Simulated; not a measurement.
# SnAs (Fm-3m): scan of the energy under strain from a Python script

The task is a scan of the energy under strain, for SnAs (Fm-3m).

The COD entry's cell or inner coordinates are ideal or old and differ from later refinements, so a difference from it is no clean test against experiment.

Program: the Python package of the program. Level of theory: DFT LDA, plane waves, PAW. These are calculated values, not measurements.

### 1 Starting point

Symmetry: Fm-3m, No. 225, cubic system. Conventional cell: a = 5.681 Å, b = 5.681 Å, c = 5.681 Å, α = 90.00°, β = 90.00°, γ = 90.00°. Sn (site symmetry m-3m) has 6 As at 2.84 Å as nearest neighbours. As (site symmetry m-3m) has 6 Sn at 2.84 Å as nearest neighbours.

No structure file is read: the coordinates are typed or built in the script.

### 2 The code

strain_snas.py

```python
from dataclasses import dataclass

import dft as az
import numpy as np


@dataclass(frozen=True)
class Settings:
    filling: str = "fermi_dirac"
    width_ev: float = 0.15
    kgrid: tuple[int, ...] = (11, 11, 11)


opts = Settings()

vectors0 = np.array([
    [0.0, 2.8405, 2.8405],
    [2.8405, 0.0, 2.8405],
    [2.8405, 2.8405, 0.0],
])
sites = [
    ("Sn", (0.0, 0.0, 0.0)),
    ("As", (0.5, 0.5, 0.5)),
]


def make_crystal(cell):
    crystal = az.Crystal(lattice=az.Lattice.of(cell))
    for symbol, position in sites:
        crystal = crystal.atom(symbol, position)
    return crystal

values = np.linspace(-0.03, 0.03, 7)
energies = []
for d in values:
    strain = np.diag([d, d, 0])
    cell = vectors0 @ (np.eye(3) + strain)
    calculation = (
        make_crystal(cell).calculation()
        .functional(az.Functional.LDA)
        .basis(19 * az.Ha)
        .occupations(opts.filling, width=opts.width_ev)
        .kpoints(*opts.kgrid)
        .stress()
    )
    rep = calculation.run().report
    energies.append(rep["free_energy_ev"] / len(sites))
    s = rep["stress_gpa"]
    print(f"d = {d:+.4f}  stress xx yy zz xy (GPa, compression positive): {s[0][0]:8.3f} {s[1][1]:8.3f} {s[2][2]:8.3f} {s[0][1]:8.3f}")
energies = np.array(energies)

for value, e in zip(values, energies):
    print(f"strain {value:7.3f}   E - Emin = {1000 * (e - energies.min()):9.3f} meV/atom")
np.savetxt("strain.csv", np.column_stack([values, energies]), fmt="%.6f", delimiter=",", header="strain,energy_eV_per_atom")
curvature = 2 * np.polyfit(values, energies, 3)[1]
volume = abs(np.linalg.det(vectors0)) / len(sites)
print(f"d2E/dd2 over the volume: {curvature / volume * 160.21766:.1f} GPa")
```

### 3 What the engine is handed

The engine receives this input (first run):

```yaml
crystal:
  lattice:
    - [0.0, 2.7552849999999998, 2.8405]
    - [2.7552849999999998, 0.0, 2.8405]
    - [2.7552849999999998, 2.7552849999999998, 0.0]
  atoms:
    - { symbol: Sn, position: [0.0, 0.0, 0.0] }
    - { symbol: As, position: [0.5, 0.5, 0.5] }
basis:
  ecutwfc: 517.016338673772
kpoints:
  mp_grid:
    grid: [11, 11, 11]
hamiltonian:
  xc: lda
scf:
  occupations:
    method: fermi_dirac
    width: 0.15
output:
  stress: true
```

### 4 The run

Started as:

```bash
$ python strain_snas.py
```

The log of the run:

```text
d = -0.0300  stress xx yy zz xy (GPa, compression positive):    6.827    6.827    1.568    0.000
d = -0.0200  stress xx yy zz xy (GPa, compression positive):    4.111    4.111    0.868    0.000
d = -0.0100  stress xx yy zz xy (GPa, compression positive):    1.723    1.723    0.224    0.000
d = +0.0000  stress xx yy zz xy (GPa, compression positive):   -0.370   -0.370   -0.370   -0.000
d = +0.0100  stress xx yy zz xy (GPa, compression positive):   -2.194   -2.194   -0.923    0.000
d = +0.0200  stress xx yy zz xy (GPa, compression positive):   -3.777   -3.777   -1.442    0.000
d = +0.0300  stress xx yy zz xy (GPa, compression positive):   -5.147   -5.147   -1.927    0.000
strain  -0.030   E - Emin =    25.165 meV/atom
strain  -0.020   E - Emin =     9.996 meV/atom
strain  -0.010   E - Emin =     1.854 meV/atom
strain   0.000   E - Emin =     0.000 meV/atom
strain   0.010   E - Emin =     3.752 meV/atom
strain   0.020   E - Emin =    12.481 meV/atom
strain   0.030   E - Emin =    25.617 meV/atom
d2E/dd2 over the volume: 394.6 GPa
```

Wall time 39 s (1 thread of Arm Neoverse V2, shared host); peak memory 0.49 GiB.

File strain.csv afterwards:

```csv
# strain,energy_eV_per_atom
-0.030000,-5326.680278
-0.020000,-5326.695448
-0.010000,-5326.703590
0.000000,-5326.705444
0.010000,-5326.701692
0.020000,-5326.692963
0.030000,-5326.679827
```

### 5 Inputs of later runs

The engine's inputs for some of the other runs:

Run 4, against run 1:

```diff
@@ -3,3 +3,3 @@
-    - [0.0, 2.7552849999999998, 2.8405]
-    - [2.7552849999999998, 0.0, 2.8405]
-    - [2.7552849999999998, 2.7552849999999998, 0.0]
+    - [0.0, 2.8405, 2.8405]
+    - [2.8405, 0.0, 2.8405]
+    - [2.8405, 2.8405, 0.0]
```

Run 6, against run 1:

```diff
@@ -3,3 +3,3 @@
-    - [0.0, 2.7552849999999998, 2.8405]
-    - [2.7552849999999998, 0.0, 2.8405]
-    - [2.7552849999999998, 2.7552849999999998, 0.0]
+    - [0.0, 2.89731, 2.8405]
+    - [2.89731, 0.0, 2.8405]
+    - [2.89731, 2.89731, 0.0]
```

Run 7, against run 1:

```diff
@@ -3,3 +3,3 @@
-    - [0.0, 2.7552849999999998, 2.8405]
-    - [2.7552849999999998, 0.0, 2.8405]
-    - [2.7552849999999998, 2.7552849999999998, 0.0]
+    - [0.0, 2.9257150000000003, 2.8405]
+    - [2.9257150000000003, 0.0, 2.8405]
+    - [2.9257150000000003, 2.9257150000000003, 0.0]
```

### 6 The engine's runs

The 7 runs, in the order started:

```csv
run,strain,energy from run 4 (meV/atom),pressure (GPa),SCF cycles,CPU time (s)
1,-0.030,25.17,5.07,7,5.5
2,-0.020,10.00,3.03,7,5.4
3,-0.010,1.85,1.22,7,6.1
4,0.000,0.00,-0.37,7,2.8
5,0.010,3.75,-1.77,7,6.1
6,0.020,12.48,-3.00,7,6.2
7,0.030,25.62,-4.07,7,6.2
```

Energies are free energies F = E - TS of the smeared occupations. 

### 7 Results

| quantity | value |
| --- | --- |
| curvature under the strain | 394.6 GPa |
| runs compared | 7 |
| range of energy | 25.62 meV/atom |
| lowest point, strain | 0.000 |

In words: Against the unstrained cell the energy per atom changes by +25.17 meV at one end of the scan and +25.62 meV at the other, and its second derivative over the volume is 394.6 GPa. What to keep in mind:
- A Fermi-Dirac width this large means warm electrons, whose thermal share enters the free energy.
- The curvature belongs to this strain pattern and to the cell's stress; it equals a single elastic constant only for simple patterns.
- In a metal a curvature from energy changes of a few meV or less hangs on mesh and smearing, in size and even in sign.
- Of the deposited cell: the entry's cell lengths or inner coordinates differ somewhat from later room-temperature determinations.
- The ions keep their fractional positions (clamped ions).
